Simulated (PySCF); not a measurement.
# C₇H₁₀: a tour of settings, part 2 of 2

PySCF 2.14.0. Atoms count from 0. The steps go on from the part before.

## (5) Indirect couplings: PBE0/LANL2DZ

Job settings and geometry (Å):

```
{"job": {"kind": "j", "xc": "PBE0", "basis": "LANL2DZ", "scf": {"aux": "sto-3g", "max_cycle": 59}}, "charge": 0, "multiplicity": 1}
C      3.472147     0.728791    -0.131682
C      2.385974     0.001774    -0.030723
C      1.688891    -1.263633     0.085208
C      0.946646    -0.163339     0.053314
C     -0.373749     0.472648     0.080598
C     -1.512795    -0.540953     0.204173
C     -2.868728     0.151931     0.231060
H      4.450479     0.279767    -0.153376
H      3.426305     1.802587    -0.197360
H      1.747454    -2.323019     0.149855
H     -0.403925     1.176205     0.919848
H     -0.494026     1.063809    -0.833864
H     -1.469180    -1.233593    -0.639155
H     -1.377579    -1.121801     1.119075
H     -2.931261     0.834354     1.076227
H     -3.022633     0.723049    -0.682150
H     -3.671020    -0.576547     0.318878
```

With the program's defaults for keys left out, this is: PBE0/LANL2DZ indirect spin-spin coupling, non-relativistic, gas phase.

Log:

```text
final grid: 132176 points
cycle   1  E = -276.7935497562  dE =  7.931e-01  |g| = 3.613e-01  |ddm| = 4.404e+00
cycle   2  E = -276.8147640455  dE = -2.121e-02  |g| = 3.337e-01  |ddm| = 9.731e-01
cycle   3  E = -276.8461491617  dE = -3.139e-02  |g| = 9.622e-02  |ddm| = 5.857e-01
cycle   4  E = -276.8484364405  dE = -2.287e-03  |g| = 5.084e-02  |ddm| = 1.749e-01
cycle   5  E = -276.8491325185  dE = -6.961e-04  |g| = 7.473e-03  |ddm| = 7.080e-02
cycle   6  E = -276.8491447549  dE = -1.224e-05  |g| = 3.467e-03  |ddm| = 1.308e-02
cycle   7  E = -276.8491480676  dE = -3.313e-06  |g| = 5.558e-04  |ddm| = 5.179e-03
cycle   8  E = -276.8491481493  dE = -8.176e-08  |g| = 1.189e-04  |ddm| = 7.480e-04
cycle   9  E = -276.8491481538  dE = -4.422e-09  |g| = 2.139e-05  |ddm| = 2.102e-04
cycle  10  E = -276.8491481539  dE = -1.389e-10  |g| = 8.352e-06  |ddm| = 4.352e-05
converged SCF energy = -276.8491481539

Indirect spin-spin couplings (Hz)
  i      j    bonds     total        FC       PSO       DSO        SD
  0 C    1 C    1     76.168    82.224    -6.262     0.207         -
  0 C    2 C    2     -2.882    -1.495    -1.281    -0.106         -
  0 C    3 C    2     -1.935    -0.493    -1.354    -0.088         -
  0 C    4 C    3     -0.718    -0.645    -0.028    -0.045         -
  0 C    7 H    1    189.472   188.450     0.302     0.720         -
  0 C    8 H    1    189.100   188.065     0.305     0.730         -
  0 C    9 H    3     -2.329    -1.718    -0.201    -0.410         -
  0 C   10 H    4      0.888     1.026    -0.034    -0.104         -
  0 C   11 H    4      0.886     1.024    -0.034    -0.104         -
  1 C    2 C    1     16.681    18.252    -1.790     0.219         -
  1 C    3 C    1     13.572    14.913    -1.596     0.256         -
  1 C    4 C    2     -0.992    -0.825    -0.129    -0.038         -
  1 C    5 C    3      2.702     2.756    -0.004    -0.050         -
  1 C    6 C    4      0.493     0.522     0.016    -0.044         -
  1 C    7 H    2      6.738     8.165    -1.019    -0.408         -
  1 C    8 H    2      6.640     8.030    -0.991    -0.399         -
  1 C    9 H    2     -0.655    -0.107     0.045    -0.593         -
  1 C   10 H    3      0.314     0.419    -0.022    -0.083         -
  1 C   11 H    3      0.304     0.409    -0.022    -0.083         -
  1 C   12 H    4     -0.424    -0.274     0.021    -0.171         -
  1 C   13 H    4     -0.423    -0.273     0.021    -0.170         -
  1 C   14 H    5     -0.188    -0.090     0.040    -0.138         -
  1 C   15 H    5     -0.188    -0.090     0.040    -0.138         -
  1 C   16 H    5      0.396     0.534     0.058    -0.195         -
  2 C    3 C    1     28.992    34.947    -6.186     0.231         -
  2 C    4 C    2     -1.646    -1.389    -0.184    -0.073         -
  2 C    5 C    3      1.629     1.676    -0.049     0.003         -
  2 C    7 H    3      5.429     5.746    -0.102    -0.215         -
  2 C    8 H    3     12.234    13.073    -0.340    -0.499         -
  2 C    9 H    1    225.060   225.287    -1.056     0.830         -
  2 C   10 H    3      8.433     8.681     0.127    -0.375         -
  2 C   11 H    3      8.424     8.671     0.127    -0.374         -
  2 C   12 H    4     -0.211    -0.164    -0.151     0.103         -
  2 C   13 H    4     -0.210    -0.163    -0.151     0.104         -
  2 C   16 H    5     -0.169    -0.049     0.039    -0.159         -
  3 C    4 C    1     37.001    38.110    -1.375     0.266         -
  3 C    5 C    2      0.090     0.081    -0.038     0.047         -
  3 C    6 C    3      4.400     4.413     0.030    -0.043         -
  3 C    7 H    3     10.818    11.672    -0.404    -0.450         -
  3 C    8 H    3      4.409     4.729    -0.162    -0.159         -
  3 C    9 H    2     -4.213    -2.926    -0.570    -0.716         -
  3 C   10 H    2     -4.611    -4.617    -0.044     0.050         -
  3 C   11 H    2     -4.616    -4.622    -0.044     0.050         -
  3 C   12 H    3      1.392     1.307    -0.071     0.156         -
  3 C   13 H    3      1.403     1.318    -0.071     0.156         -
  3 C   14 H    4     -0.445    -0.373     0.069    -0.141         -
  3 C   15 H    4     -0.444    -0.372     0.069    -0.142         -
  3 C   16 H    4      2.346     2.483     0.085    -0.222         -
  4 C    5 C    1     30.897    31.301    -0.621     0.217         -
  4 C    6 C    2      1.153     1.195    -0.056     0.014         -
  4 C    7 H    4      0.658     0.869     0.063    -0.275         -
  4 C    8 H    4      1.402     1.453    -0.015    -0.037         -
  4 C    9 H    3     -0.236     0.020     0.064    -0.320         -
  4 C   10 H    1    150.766   149.757    -0.012     1.021         -
  4 C   11 H    1    150.748   149.739    -0.012     1.021         -
  4 C   12 H    2     -0.428    -0.415     0.046    -0.059         -
  4 C   13 H    2     -0.433    -0.420     0.046    -0.059         -
  4 C   14 H    3      0.888     0.829    -0.000     0.059         -
  4 C   15 H    3      0.891     0.832    -0.000     0.059         -
  4 C   16 H    3      9.097     9.351     0.135    -0.389         -
  5 C    6 C    1     32.299    32.802    -0.678     0.174         -
  5 C    7 H    5      0.531     0.658     0.066    -0.193         -
  5 C    9 H    4      0.704     0.743    -0.014    -0.025         -
  5 C   10 H    2      0.992     1.017     0.059    -0.084         -
  5 C   11 H    2      0.986     1.011     0.059    -0.084         -
  5 C   12 H    1    144.272   143.273     0.026     0.973         -
  5 C   13 H    1    144.221   143.222     0.026     0.973         -
  5 C   14 H    2      1.649     1.729     0.075    -0.154         -
  5 C   15 H    2      1.645     1.724     0.075    -0.154         -
  5 C   16 H    2     -0.392    -0.273     0.051    -0.170         -
  6 C   10 H    3      0.930     0.893     0.010     0.027         -
  6 C   11 H    3      0.921     0.885     0.010     0.026         -
  6 C   12 H    2     -0.281    -0.144     0.041    -0.178         -
  6 C   13 H    2     -0.289    -0.152     0.041    -0.178         -
  6 C   14 H    1    146.670   146.079    -0.136     0.727         -
  6 C   15 H    1    146.637   146.047    -0.136     0.727         -
  6 C   16 H    1    146.669   146.086    -0.109     0.692         -
  7 H    8 H    2      0.823     2.882     1.252    -3.312         -
  7 H    9 H    4      4.264     4.884     0.140    -0.760         -
  7 H   10 H    5     -1.103    -0.399     0.228    -0.931         -
  7 H   11 H    5     -1.105    -0.401     0.228    -0.931         -
  7 H   12 H    6     -0.528    -0.057     0.200    -0.671         -
  7 H   13 H    6     -0.527    -0.057     0.200    -0.670         -
  7 H   14 H    7     -0.403    -0.025     0.175    -0.553         -
  7 H   15 H    7     -0.403    -0.025     0.175    -0.554         -
  7 H   16 H    7     -0.198     0.220     0.196    -0.614         -
  8 H    9 H    4      1.084     2.536     0.352    -1.804         -
  8 H   10 H    5     -0.761    -0.789    -0.116     0.144         -
  8 H   11 H    5     -0.763    -0.790    -0.115     0.143         -
  8 H   12 H    6     -0.458    -0.022     0.193    -0.628         -
  8 H   13 H    6     -0.457    -0.022     0.192    -0.627         -
  8 H   14 H    7     -0.160    -0.010     0.078    -0.228         -
  8 H   15 H    7     -0.160    -0.010     0.079    -0.229         -
  8 H   16 H    7     -0.241     0.122     0.177    -0.540         -
  9 H   10 H    4     -4.101    -3.003     0.387    -1.485         -
  9 H   11 H    4     -4.109    -3.012     0.387    -1.484         -
  9 H   14 H    6     -0.493    -0.021     0.230    -0.702         -
  9 H   15 H    6     -0.493    -0.020     0.230    -0.703         -
 10 H   11 H    2    -21.560   -20.584     0.603    -1.580         -
 10 H   12 H    3     18.394    20.251     0.745    -2.601         -
 10 H   13 H    3      1.922     2.120     0.059    -0.257         -
 10 H   14 H    4      0.697    -0.148    -0.472     1.318         -
 10 H   15 H    4     -0.451    -0.129     0.106    -0.428         -
 10 H   16 H    4     -1.517    -0.532     0.439    -1.424         -
 11 H   12 H    3      1.938     2.135     0.058    -0.255         -
 11 H   13 H    3     18.379    20.236     0.745    -2.601         -
 11 H   14 H    4     -0.453    -0.129     0.107    -0.432         -
 11 H   15 H    4      0.701    -0.143    -0.472     1.316         -
 11 H   16 H    4     -1.517    -0.533     0.439    -1.423         -
 12 H   13 H    2    -16.643   -15.488     0.608    -1.764         -
 12 H   14 H    3     19.176    21.156     0.726    -2.706         -
 12 H   15 H    3      1.715     2.052     0.091    -0.428         -
 12 H   16 H    3      2.269     2.631     0.060    -0.422         -
 13 H   14 H    3      1.721     2.057     0.090    -0.427         -
 13 H   15 H    3     19.175    21.155     0.726    -2.706         -
 13 H   16 H    3      2.266     2.628     0.060    -0.422         -
 14 H   15 H    2    -14.834   -13.211     0.662    -2.286         -
 14 H   16 H    2    -13.527   -11.857     0.714    -2.384         -
 15 H   16 H    2    -13.552   -11.882     0.714    -2.384         -
```

Wall time 19 s (1 thread, shared host).

It converged, yet the result is unsound: the fitting basis sto-3g is not made for Coulomb and exchange fitting here. Its HOMO lies at -4.98 eV, against -5.82 eV in step 4 (PBE0/def2-SVPD), a different level, so the two don't compare directly.

## (6) Outcome

This closing draws on all 2 parts.

| quantity | value |
| --- | --- |
| largest coupling of the table (PBE0/def2-SVPD) | 1J(C,H) C2–H9, 285.9 Hz |
| lowest singlet (PBE/cc-pVDZ) | 4.36 eV (284 nm), f = 0.034 |
| lowest triplet | 3.38 eV |
| 13C shifts against TMS (PBE0/def2-SVPD) | 146.9, 121.4, 119.6, 53.8, 30.2, 23.2, 14.3 ppm |
| 1H shifts against TMS (PBE0/def2-SVPD, means over atoms taken as alike) | 7.62, 3.62, 3.59, 2.61, 1.87, 1.16 ppm |
| surface potential, least and greatest | -1.22 V and 1.16 V |
| property runs in this session | 4, of which 0 failed and 1 gave unsound results |

What this shows: Single values in the summary come from the first run of each kind that ended normally (PBE0/def2-SVPD; PBE/cc-pVDZ; PBE0/def2-SVPD), which need not be the best level. In the run at PBE0/def2-SVPD, the largest coupling of the table is C2–H9, 285.9 Hz, of which the Fermi-contact term gives 286.4 Hz. Couplings across rotatable bonds belong to this one conformer; where others are populated, the observed values are averages, and the simulated multiplets take (2 J gauche + J anti)/3 across rotating chain bonds. The first singlet state (HOMO→LUMO 0.94) lies at 4.36 eV and is weak. The lowest triplet lies 0.98 eV below the lowest singlet. Couplings from bases without tight functions are rough.
